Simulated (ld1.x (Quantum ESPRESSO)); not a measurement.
# A TM potential for ytterbium, from input to tests, part 2 of 2

Task: generate the file, and judge it by its errors in other configurations, its logarithmic derivatives, its ghosts and its cutoff.

ld1.x (Quantum ESPRESSO) 7.5; PBEsol, scalar-relativistic. Earlier steps stand in the parts before.

**3. Configuration tests**

Input file Yb.test.in:

```
 &input
   title='Yb', zed=70., rel=1, dft='PBESOL', iswitch=2,
   config='[Xe] 4f14 5d0 6s1 6p1'
 /
 &test
   file_pseudo='Yb.UPF', nconf=8,
   configts(1)='4f14 5d0 6s1 6p1',
   configts(2)='4f14 5d0 6s2 6p0',
   configts(3)='4f14 5d0 6s1 6p0',
   configts(4)='4f14 5d0 6s0 6p0',
   configts(5)='4f14 5d0 6s0 6p1',
   configts(6)='4f14 5d1 6s1 6p0',
   configts(7)='4f13 5d1 6s2 6p0',
   configts(8)='4f14 5d0 6s1.5 6p0'
 /
```

On the command line:

```
$ ld1.x < Yb.test.in > Yb.test.out
```

Yb.test.out, the pseudopotential blocks, each with the warnings that came before it:

```text
     ---------------------- Testing the pseudopotential ----------------------

     Yb
     scalar relativistic calculation

     atomic number is 70.00   valence charge is 16.00
     dft =PBESOL   lsd =0 sic =0 latt =0  beta=0.20 tr2=1.0E-14
     mesh =1269 r(mesh) =  99.63413 xmin = -7.00 dx = 0.01250

     n l     nl             e AE (Ry)        e PS (Ry)    De AE-PS (Ry)
     4 3     4F   1(14.00)       -0.34163       -0.34162       -0.00001
     3 2     5D   1( 0.00)       -0.12909       -0.12909       -0.00000
     1 0     6S   1( 1.00)       -0.35452       -0.35452       -0.00000
     2 1     6P   1( 1.00)       -0.13167       -0.13167       -0.00000

     eps = 4.6E-15  iter =  7

     Etot =  -28110.659875 Ry,  -14055.329938 Ha, -382465.011745 eV
     Etotps =  -256.694904 Ry,    -128.347452 Ha,   -3492.512091 eV

     Ekin =     522.193134 Ry,     261.096567 Ha,    7104.799537 eV
     Encl =    -475.775546 Ry,    -237.887773 Ha,   -6473.256081 eV
     Ehrt =     238.878505 Ry,     119.439253 Ha,    3250.107638 eV
     Ecxc =     -58.165356 Ry,     -29.082678 Ha,    -791.379987 eV
     (Ecc =     -18.316226 Ry,      -9.158113 Ha,    -249.204951 eV)
     Epseu=    -483.825641 Ry,    -241.912821 Ha,   -6582.783199 eV

     ---------------------- End of pseudopotential test ----------------------

     Warning: n=4, l=3 expected 0 nodes, found 1
     ---------------------- Testing the pseudopotential ----------------------

     Yb
     scalar relativistic calculation

     atomic number is 70.00   valence charge is 16.00
     dft =PBESOL   lsd =0 sic =0 latt =0  beta=0.20 tr2=1.0E-14
     mesh =1269 r(mesh) =  99.63413 xmin = -7.00 dx = 0.01250

     n l     nl             e AE (Ry)        e PS (Ry)    De AE-PS (Ry)
     4 3     4F   1(14.00)       -0.22488       -0.22334       -0.00154
     3 2     5D   1( 0.00)       -0.04986       -0.04894       -0.00092
     1 0     6S   1( 2.00)       -0.28930       -0.28908       -0.00022
     2 1     6P   1( 0.00)       -0.07968       -0.08039        0.00071

     eps = 2.1E-15  iter = 13

     Etot =  -28110.876065 Ry,  -14055.438033 Ha, -382467.953163 eV
     Etotps =  -256.910675 Ry,    -128.455337 Ha,   -3495.447802 eV
     dEtot_ae =      -0.216190 Ry
     dEtot_ps =      -0.215771 Ry,   Delta E=      -0.000419 Ry

     Ekin =     521.673852 Ry,     260.836926 Ha,    7097.734343 eV
     Encl =    -477.700699 Ry,    -238.850349 Ha,   -6499.449110 eV
     Ehrt =     240.673117 Ry,     120.336559 Ha,    3274.524573 eV
     Ecxc =     -58.254620 Ry,     -29.127310 Ha,    -792.594482 eV
     (Ecc =     -18.316226 Ry,      -9.158113 Ha,    -249.204951 eV)
     Epseu=    -483.302325 Ry,    -241.651163 Ha,   -6575.663126 eV

     ---------------------- End of pseudopotential test ----------------------

     ---------------------- Testing the pseudopotential ----------------------

     Yb
     scalar relativistic calculation

     atomic number is 70.00   valence charge is 16.00
     dft =PBESOL   lsd =0 sic =0 latt =0  beta=0.20 tr2=1.0E-14
     mesh =1269 r(mesh) =  99.63413 xmin = -7.00 dx = 0.01250

     n l     nl             e AE (Ry)        e PS (Ry)    De AE-PS (Ry)
     4 3     4F   1(14.00)       -0.72019       -0.71266       -0.00753  !
     3 2     5D   1( 0.00)       -0.47562       -0.47369       -0.00193
     1 0     6S   1( 1.00)       -0.68059       -0.68018       -0.00040
     2 1     6P   1( 0.00)       -0.40311       -0.40350        0.00039

     eps = 3.4E-15  iter =  7

     Etot =  -28110.395071 Ry,  -14055.197535 Ha, -382461.408896 eV
     Etotps =  -256.429949 Ry,    -128.214974 Ha,   -3488.907193 eV
     dEtot_ae =       0.264805 Ry
     dEtot_ps =       0.264955 Ry,   Delta E=      -0.000151 Ry

     Ekin =     522.126045 Ry,     261.063023 Ha,    7103.886744 eV
     Encl =    -469.820331 Ry,    -234.910165 Ha,   -6392.231245 eV
     Ehrt =     233.160079 Ry,     116.580040 Ha,    3172.304485 eV
     Ecxc =     -57.973337 Ry,     -28.986668 Ha,    -788.767429 eV
     (Ecc =     -18.316226 Ry,      -9.158113 Ha,    -249.204951 eV)
     Epseu=    -483.922406 Ry,    -241.961203 Ha,   -6584.099747 eV

     ---------------------- End of pseudopotential test ----------------------

     ---------------------- Testing the pseudopotential ----------------------

     Yb
     scalar relativistic calculation

     atomic number is 70.00   valence charge is 16.00
     dft =PBESOL   lsd =0 sic =0 latt =0  beta=0.20 tr2=1.0E-14
     mesh =1269 r(mesh) =  99.63413 xmin = -7.00 dx = 0.01250

     n l     nl             e AE (Ry)        e PS (Ry)    De AE-PS (Ry)
     4 3     4F   1(14.00)       -1.29810       -1.29493       -0.00317
     3 2     5D   1( 0.00)       -0.97780       -0.98232        0.00452
     1 0     6S   1( 0.00)       -1.10689       -1.11359        0.00670  !
     2 1     6P   1( 0.00)       -0.75592       -0.76386        0.00794  !

     eps = 5.2E-15  iter =  9

     Etot =  -28109.503842 Ry,  -14054.751921 Ha, -382449.283110 eV
     Etotps =  -255.536538 Ry,    -127.768269 Ha,   -3476.751718 eV
     dEtot_ae =       1.156033 Ry
     dEtot_ps =       1.158366 Ry,   Delta E=      -0.002333 Ry

     Ekin =     522.941804 Ry,     261.470902 Ha,    7114.985703 eV
     Encl =    -460.443258 Ry,    -230.221629 Ha,   -6264.649675 eV
     Ehrt =     224.746598 Ry,     112.373299 Ha,    3057.833242 eV
     Ecxc =     -57.676100 Ry,     -28.838050 Ha,    -784.723320 eV
     (Ecc =     -18.316226 Ry,      -9.158113 Ha,    -249.204951 eV)
     Epseu=    -485.105581 Ry,    -242.552790 Ha,   -6600.197667 eV

     ---------------------- End of pseudopotential test ----------------------

     ---------------------- Testing the pseudopotential ----------------------

     Yb
     scalar relativistic calculation

     atomic number is 70.00   valence charge is 16.00
     dft =PBESOL   lsd =0 sic =0 latt =0  beta=0.20 tr2=1.0E-14
     mesh =1269 r(mesh) =  99.63413 xmin = -7.00 dx = 0.01250

     n l     nl             e AE (Ry)        e PS (Ry)    De AE-PS (Ry)
     4 3     4F   1(14.00)       -0.83007       -0.82917       -0.00089
     3 2     5D   1( 0.00)       -0.55556       -0.55698        0.00143
     1 0     6S   1( 0.00)       -0.74037       -0.74143        0.00106
     2 1     6P   1( 1.00)       -0.46202       -0.46164       -0.00038

     eps = 2.8E-16  iter = 15

     Etot =  -28110.117360 Ry,  -14055.058680 Ha, -382457.630446 eV
     Etotps =  -256.151841 Ry,    -128.075921 Ha,   -3485.123343 eV
     dEtot_ae =       0.542515 Ry
     dEtot_ps =       0.543063 Ry,   Delta E=      -0.000547 Ry

     Ekin =     522.786135 Ry,     261.393067 Ha,    7112.867721 eV
     Encl =    -467.930479 Ry,    -233.965239 Ha,   -6366.518495 eV
     Ehrt =     231.466357 Ry,     115.733179 Ha,    3149.260225 eV
     Ecxc =     -57.883037 Ry,     -28.941519 Ha,    -787.538843 eV
     (Ecc =     -18.316226 Ry,      -9.158113 Ha,    -249.204951 eV)
     Epseu=    -484.590817 Ry,    -242.295409 Ha,   -6593.193950 eV

     ---------------------- End of pseudopotential test ----------------------

     ---------------------- Testing the pseudopotential ----------------------

     Yb
     scalar relativistic calculation

     atomic number is 70.00   valence charge is 16.00
     dft =PBESOL   lsd =0 sic =0 latt =0  beta=0.20 tr2=1.0E-14
     mesh =1269 r(mesh) =  99.63413 xmin = -7.00 dx = 0.01250

     n l     nl             e AE (Ry)        e PS (Ry)    De AE-PS (Ry)
     4 3     4F   1(14.00)       -0.20610       -0.19510       -0.01100  !
     3 2     5D   1( 1.00)       -0.05172       -0.05141       -0.00031
     1 0     6S   1( 1.00)       -0.29221       -0.29375        0.00154
     2 1     6P   1( 0.00)       -0.09111       -0.09346        0.00235

     eps = 2.3E-15  iter = 14

     Etot =  -28110.635980 Ry,  -14055.317990 Ha, -382464.686638 eV
     Etotps =  -256.669085 Ry,    -128.334543 Ha,   -3492.160810 eV
     dEtot_ae =       0.023895 Ry
     dEtot_ps =       0.025819 Ry,   Delta E=      -0.001924 Ry

     Ekin =     521.725919 Ry,     260.862960 Ha,    7098.442752 eV
     Encl =    -478.125036 Ry,    -239.062518 Ha,   -6505.222513 eV
     Ehrt =     241.040256 Ry,     120.520128 Ha,    3279.519753 eV
     Ecxc =     -58.302530 Ry,     -29.151265 Ha,    -793.246325 eV
     (Ecc =     -18.316226 Ry,      -9.158113 Ha,    -249.204951 eV)
     Epseu=    -483.007695 Ry,    -241.503848 Ha,   -6571.654477 eV

     ---------------------- End of pseudopotential test ----------------------

     ---------------------- Testing the pseudopotential ----------------------

     Yb
     scalar relativistic calculation

     atomic number is 70.00   valence charge is 16.00
     dft =PBESOL   lsd =0 sic =0 latt =0  beta=0.20 tr2=1.0E-14
     mesh =1269 r(mesh) =  99.63413 xmin = -7.00 dx = 0.01250

     n l     nl             e AE (Ry)        e PS (Ry)    De AE-PS (Ry)
     4 3     4F   1(13.00)       -0.70865       -0.87516        0.16651  !
     3 2     5D   1( 1.00)       -0.13816       -0.14502        0.00686  !
     1 0     6S   1( 2.00)       -0.33745       -0.33063       -0.00683  !
     2 1     6P   1( 0.00)       -0.09670       -0.08927       -0.00743  !

     eps = 5.8E-15  iter = 19

     Etot =  -28110.504244 Ry,  -14055.252122 Ha, -382462.894282 eV
     Etotps =  -256.464518 Ry,    -128.232259 Ha,   -3489.377530 eV
     dEtot_ae =       0.155631 Ry
     dEtot_ps =       0.230386 Ry,   Delta E=      -0.074755 Ry

     Ekin =     505.919575 Ry,     252.959787 Ha,    6883.386476 eV
     Encl =    -468.695321 Ry,    -234.347661 Ha,   -6376.924711 eV
     Ehrt =     231.524281 Ry,     115.762140 Ha,    3150.048312 eV
     Ecxc =     -57.132465 Ry,     -28.566232 Ha,    -777.326782 eV
     (Ecc =     -18.316226 Ry,      -9.158113 Ha,    -249.204951 eV)
     Epseu=    -468.080587 Ry,    -234.040294 Ha,   -6368.560826 eV

     ---------------------- End of pseudopotential test ----------------------

     ---------------------- Testing the pseudopotential ----------------------

     Yb
     scalar relativistic calculation

     atomic number is 70.00   valence charge is 16.00
     dft =PBESOL   lsd =0 sic =0 latt =0  beta=0.20 tr2=1.0E-14
     mesh =1269 r(mesh) =  99.63413 xmin = -7.00 dx = 0.01250

     n l     nl             e AE (Ry)        e PS (Ry)    De AE-PS (Ry)
     4 3     4F   1(14.00)       -0.46090       -0.45611       -0.00479
     3 2     5D   1( 0.00)       -0.25102       -0.24930       -0.00173
     1 0     6S   1( 1.50)       -0.47935       -0.47879       -0.00057
     2 1     6P   1( 0.00)       -0.23492       -0.23534        0.00042

     eps = 1.4E-15  iter = 10

     Etot =  -28110.684551 Ry,  -14055.342275 Ha, -382465.347472 eV
     Etotps =  -256.719289 Ry,    -128.359645 Ha,   -3492.843865 eV
     dEtot_ae =      -0.024675 Ry
     dEtot_ps =      -0.024385 Ry,   Delta E=      -0.000290 Ry

     Ekin =     521.869877 Ry,     260.934938 Ha,    7100.401395 eV
     Encl =    -473.952768 Ry,    -236.976384 Ha,   -6448.455916 eV
     Ehrt =     237.042300 Ry,     118.521150 Ha,    3225.124790 eV
     Ecxc =     -58.117176 Ry,     -29.058588 Ha,    -790.724467 eV
     (Ecc =     -18.316226 Ry,      -9.158113 Ha,    -249.204951 eV)
     Epseu=    -483.561521 Ry,    -241.780761 Ha,   -6579.189667 eV

     ---------------------- End of pseudopotential test ----------------------
```

Excitation and ionisation energies from 4f14 5d0 6s1 6p1, with the error of the potential. A star marks tests that logged a warning.

| valence configuration | charge | ΔE all-electron (eV) | error AE − PS (meV) |
| --- | --- | --- | --- |
| 4f14 5d0 6s2 6p0 * | 0 | -2.941 | -5.7 |
| 4f14 5d0 6s1 6p0 | +1 | 3.603 | -2.1 |
| 4f14 5d0 6s0 6p0 | +2 | 15.729 | -32 |
| 4f14 5d0 6s0 6p1 | +1 | 7.381 | -7.4 |
| 4f14 5d1 6s1 6p0 | 0 | 0.325 | -26 |
| 4f13 5d1 6s2 6p0 | 0 | 2.117 | -1017 |
| 4f14 5d0 6s1.5 6p0 | +0.5 | -0.336 | -3.9 |

**4. Scattering by logarithmic derivatives**

Taken from the files of the generation run. The phase is arctan(r·u′/u) with u = r·R, unwrapped, with energies in Ry. A pole is an energy at which the radial function vanishes at the test radius. The pseudo phase is shifted by a multiple of π to meet the all-electron one at the reference energy. Levels narrower than the energy grid can be missing from the poles. The last column is the largest difference on the grid between −1 and +1 Ry.

```tsv
channel	radius (bohr)	reference (Ry)	poles AE	poles PS	window around the reference with phases within 0.05 rad (Ry)	largest difference near zero (rad)
s	4.46	-0.35	0.03, 2.72	0.02, 0.88, 3.02	below 0.4	2.682
p	4.46	-0.13	0.65, 3.57	0.56, 1.70, 4.49	below 0.7	0.111
d	4.46	-0.13	0.03, 1.88	0.03, 1.97	below 0.6	0.115
f	4.46	-0.34	-0.35, 1.50, 3.88	-0.35, 1.66, 4.59	below 0.4	0.171
```

Phases (rad) along the scan:

```tsv
E (Ry)	s AE	s PS	p AE	p PS
-2.00	1.390	1.389	1.403	1.397
-1.52	1.350	1.350	1.368	1.366
-1.04	1.261	1.260	1.309	1.307
-0.56	0.698	0.695	1.151	1.148
-0.08	-1.498	-1.501	-0.275	-0.276
0.40	-1.725	-1.768	-1.464	-1.484
0.88	-2.032	-4.713	-1.640	-1.752
1.36	-4.007	-5.350	-1.799	-4.509
1.84	-4.543	-7.496	-2.580	-4.754
2.32	-4.659	-7.745	-4.403	-4.905
2.80	-4.721	-7.828	-4.607	-5.809
3.28	-4.774	-7.882	-4.682	-7.602
3.76	-4.846	-7.941	-4.730	-7.766
4.24	-5.030	-8.052	-4.777	-7.830
4.72	-6.827	-8.899	-4.846	-7.875
```

**5. Plane-wave convergence, by spherical Bessel functions**

This step uses the generator's waves and projectors in a separate script. Basis: spherical Bessel functions vanishing at 20 bohr, q² up to the cutoff; potential fixed at the reference.

All-electron valence levels (Ry): 6s -0.3545, 6p -0.1317, 5d -0.1291, 4f -0.3416. The lowest levels of each channel (Ry) by cutoff; the last column sums, over occupied levels, occupation times the distance from the level at 400 Ry. A positive value at high cutoff is not a bound level.

```tsv
cutoff (Ry)	s #1	p #1	d #1	f #1	Σ f·Δε (mRy)
8	-0.3527	-0.1316	-0.0695	0.0775	5864.9
25	-0.3545	-0.1316	-0.1289	0.0775	5863.1
50	-0.3545	-0.1316	-0.1291	0.0775	5863.1
100	-0.3545	-0.1316	-0.1291	0.0775	5863.1
180	-0.3545	-0.1316	-0.1291	-0.0242	4438.3
300	-0.3545	-0.1316	-0.1291	-0.3408	6.3
400	-0.3545	-0.1316	-0.1291	-0.3412	0.0
```

The sum stays within 10 mRy from 300 Ry and within 1 mRy only somewhere over 300 Ry. The sum leaves out empty levels, which can need more. Ghost test: no level below the all-electron spectrum of its channel (s, p, d, f tested).

**6. What came out**

What follows sums up all 2 parts.

```
                                                quantity                            value
               cutoffs for 10 and 1 mRy, occupied levels           300 Ry and over 300 Ry
                                            bound ghosts                       none found
                            largest test error (AE − PS)  -1017 meV, for 4f13 5d1 6s2 6p0
largest phase difference near zero energy, channels read                        2.682 rad
```

By total energies transferability is poor: the largest error is 1017 meV on 2.1 eV, for 4f13 5d1 6s2 6p0. By its cutoff, 300 Ry for the looser tolerance, it is very hard. The tighter tolerance needs over 300 Ry, and converged work needs a cutoff nearer that. The slowest occupied level is 4f: taken alone it needs 300 Ry to come within 1 mRy, against 10 Ry for 6s. No bound ghost shows below the valence levels. Near zero energy the largest phase difference among the channels read is 2.68 rad, in the s channel. The pseudo curves have poles with no partner nearby in the atom's: s at 0.88 Ry, p at 1.70 Ry. At positive energy that is a spurious or a displaced resonance. All of this concerns the isolated atom, not yet a solid.

The run behind this took 2.1 s of wall time on one thread of Arm Neoverse V2. The machine was shared, so the time is rough.
